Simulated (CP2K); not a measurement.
# C2H5BOS (SMILES O=CBCS) at PM6

What is the vertical ionisation energy of C2H5BOS at PM6? 

The results are computed with CP2K 2026.2.

2 further runs of the same task are left out: 2 that didn't finish.

### Step 1. Starting point

C2H5BOS: 10 atoms, total charge 0, spin state singlet. As SMILES, `O=CBCS`. The shape comes from a force field and isn't a relaxed structure. This is one conformer, not always the lowest.

Bond lengths: O1–C2 1.232 Å, C2–B3 1.548 Å, B3–C4 1.632 Å, C4–S5 1.798 Å, C2–H6 1.095 Å, B3–H7 1.210 Å, C4–H8 1.134 Å, C4–H9 1.041 Å, S5–H10 1.410 Å. Some angles: O1–C2–B3 118.7°, C2–B3–C4 124.9°, B3–C4–S5 111.1°, O1–C2–H6 122.4°, B3–C2–H6 118.9°, C2–B3–H7 120.4°, C4–B3–H7 114.7°, B3–C4–H8 105.3°, B3–C4–H9 108.8°, S5–C4–H8 108.9°.

### Step 2. The energy at PM6

The input, mol.inp:

```
&GLOBAL
 PROJECT mol
 RUN_TYPE ENERGY
 PRINT_LEVEL MEDIUM
&END

&FORCE_EVAL
 METHOD Quickstep
 &DFT
  &QS
   METHOD PM6
   EPS_DEFAULT 1.0E-10
   &SE
    &COULOMB
     CUTOFF [angstrom] 50
     RC_RANGE [angstrom] 0
    &END
    &EXCHANGE
     CUTOFF [angstrom] 50
     RC_RANGE [angstrom] 0
    &END
   &END
  &END
  &POISSON
   PERIODIC NONE
   POISSON_SOLVER ANALYTIC
  &END
  &SCF
   SCF_GUESS ATOMIC
   EPS_SCF 1.0E-07
   MAX_SCF 150
   ADDED_MOS 8
   &DIAGONALIZATION
    ALGORITHM STANDARD
   &END
   &MIXING
    METHOD DIRECT_P_MIXING
    ALPHA 0.4
   &END
  &END
  &PRINT
   &MOMENTS
    PERIODIC F
    REFERENCE COM
    MAX_MOMENT 1
   &END
   &MO ON
    ENERGIES T
    OCCUPATION_NUMBERS T
    NDIGITS 6
    &EACH
     QS_SCF 0
    &END
    ADD_LAST NUMERIC
   &END
   &HIRSHFELD OFF
   &END
  &END
 &END
 &SUBSYS
  &CELL
   ABC 11.4 12.1 11.2
   PERIODIC NONE
  &END
  &COORD
   O     -1.799900    -0.616600     0.627000
   C     -1.299000     0.485900     0.854300
   B      0.039100     0.850400     0.166600
   C      0.858700    -0.122800    -0.854900
   S      1.512400    -1.560000     0.005700
   H     -1.757100     1.209500     1.536300
   H      0.561600     1.921800     0.371700
   H      0.093700    -0.467800    -1.617200
   H      1.602700     0.434500    -1.323400
   H      0.270900    -2.186100     0.236800
  &END
  &TOPOLOGY
   &CENTER_COORDINATES
   &END
  &END
 &END
&END
```

Run with:

```sh
$ OMP_NUM_THREADS=1 cp2k.psmp mol.inp > mol.out
```

What it wrote:

```text
CP2K| version string:                                       CP2K version 2026.2
[...]
 GLOBAL| Method name                                                        CP2K
[...]
 GLOBAL| Run type                                                         ENERGY
[...]
                             - Atoms:                                         10
[...]
                             - Spherical basis functions:                     30
[...]
 Number of electrons:                                                         28
[...]
     1 P_Mix/Diag. 0.40E+00    0.0     0.83037028       -24.1923075249 -2.42E+01
[...]
    35 DIIS/Diag.  0.96E-07    0.0     0.00000010       -30.6076212094 -4.97E-14
  *** SCF run converged in    35 steps ***
  Core-core repulsion energy [eV]:                           1808.72138439390483
  Core Hamiltonian energy [eV]:                             -1321.18860748937277
  Two-electron integral energy [eV]:                        -2640.81701313977283
  Electronic energy [eV]:                                   -2641.59711405925918
  Total energy [eV]:                                         -832.87572966535447
  Atomic reference energy [eV]:                               832.50924302522492
  Heat of formation [kcal/mol]:                                -8.45138336406194
[...]
 SE_DIPOLE| Moment [Debye]          0.59273762      -2.60254143       0.15793874
 SE_DIPOLE| Derivative [a.u.]       0.00000000       0.00000000       0.00000000
 ENERGY| Total FORCE_EVAL ( QS ) energy [hartree]            -30.607621209410922
[...]
```

Wall time 0.47 s (1 thread of Arm Neoverse N1, shared host); peak memory 0.14 GiB.

### Step 3. The doublet cation at the same level

The input, job.inp:

```
&FORCE_EVAL
    METHOD QUICKSTEP
    &DFT
        CHARGE 1
        MULTIPLICITY 2
        UKS T
        ! Quickstep
        &QS
            METHOD PM6
            EPS_DEFAULT 1.0E-10
            &SE
                &COULOMB
                    CUTOFF [angstrom] 50
                    RC_RANGE [angstrom] 0
                &END COULOMB
                &EXCHANGE
                    CUTOFF [angstrom] 50
                    RC_RANGE [angstrom] 0
                &END EXCHANGE
            &END SE
        &END QS
        ! no periodic images
        &POISSON
            PERIODIC NONE
            POISSON_SOLVER ANALYTIC
        &END POISSON
        ! SCF settings
        &SCF
            SCF_GUESS ATOMIC
            EPS_SCF 1.0E-07
            MAX_SCF 50
            &OT
                MINIMIZER DIIS
                PRECONDITIONER FULL_ALL
            &END OT
            &OUTER_SCF
                EPS_SCF 1.0E-07
                MAX_SCF 8
            &END OUTER_SCF
        &END SCF
        &PRINT
            &MOMENTS
                PERIODIC F
                REFERENCE COM
                MAX_MOMENT 1
            &END MOMENTS
            &MO_CUBES
                NLUMO 1
                NHOMO -1
                WRITE_CUBE F
            &END MO_CUBES
            &HIRSHFELD OFF
            &END HIRSHFELD
        &END PRINT
    &END DFT
    &SUBSYS
        ! vacuum box
        &CELL
            ABC 11.4 12.1 11.2
            PERIODIC NONE
        &END CELL
        &COORD
            O     -1.799900    -0.616600     0.627000
            C     -1.299000     0.485900     0.854300
            B      0.039100     0.850400     0.166600
            C      0.858700    -0.122800    -0.854900
            S      1.512400    -1.560000     0.005700
            H     -1.757100     1.209500     1.536300
            H      0.561600     1.921800     0.371700
            H      0.093700    -0.467800    -1.617200
            H      1.602700     0.434500    -1.323400
            H      0.270900    -2.186100     0.236800
        &END COORD
        &TOPOLOGY
            &CENTER_COORDINATES
            &END CENTER_COORDINATES
        &END TOPOLOGY
    &END SUBSYS
&END FORCE_EVAL
&GLOBAL
    PROJECT job
    RUN_TYPE ENERGY
    PRINT_LEVEL MEDIUM
&END GLOBAL
```

Run with:

```sh
$ OMP_NUM_THREADS=1 cp2k.psmp -i job.inp -o job.out
```

What it wrote:

```text
CP2K| version string:                                       CP2K version 2026.2
[...]
 GLOBAL| Method name                                                        CP2K
[...]
 GLOBAL| Run type                                                         ENERGY
[...]
                             - Atoms:                                         10
[...]
                             - Spherical basis functions:                     30
[...]
 Number of electrons:                                                         14
[...]
     1 OT DIIS     0.15E+00    0.0     0.16702403       -24.8386168359 -2.48E+01
[...]
    23 OT DIIS     0.15E+00    0.0     0.00000008       -30.2935137150 -1.63E-11
  *** SCF run converged in    23 steps ***
  Core-core repulsion energy [eV]:                           1808.72138439390483
  Core Hamiltonian energy [eV]:                             -1290.35672612370900
  Two-electron integral energy [eV]:                        -2685.38617666419259
  Electronic energy [eV]:                                   -2633.04981445580552
  Total energy [eV]:                                         -824.32843006190069
  Atomic reference energy [eV]:                               832.50924302522492
  Heat of formation [kcal/mol]:                               188.65404359158029
[...]
 SE_DIPOLE| Moment [Debye]         -4.28545504       0.60499991       0.82450237
 SE_DIPOLE| Derivative [a.u.]       0.00000000       0.00000000       0.00000000
 *** WARNING in qs_scf_post_se.F:140 :: Printing of MO cube files not ***
 *** implemented for Semi-Empirical method.                           ***
 ENERGY| Total FORCE_EVAL ( QS ) energy [hartree]            -30.293513714969976
[...]
```

It took 2 s on 1 thread of Arm Neoverse N1, shared host; peak memory 0.14 GiB.

### Step 4. What came out

At PM6:

| quantity | value |
| --- | --- |
| singlet C2H5BOS: total energy | -30.60762 Eh |
| singlet C2H5BOS: dipole moment | 2.67 D |
| singlet C2H5BOS: HOMO energy | -8.90 eV |
| singlet C2H5BOS: LUMO energy | -1.63 eV |
| singlet C2H5BOS: HOMO–LUMO gap | 7.27 eV |
| singlet C2H5BOS: heat of formation | -8.5 kcal/mol |
| doublet cation: total energy | -30.29351 Eh |
| doublet cation: heat of formation | 188.7 kcal/mol |
| vertical ionisation energy (to the doublet cation) | 8.547 eV |

**Reading.** Removing an electron at fixed nuclei costs 8.55 eV (825 kJ/mol).
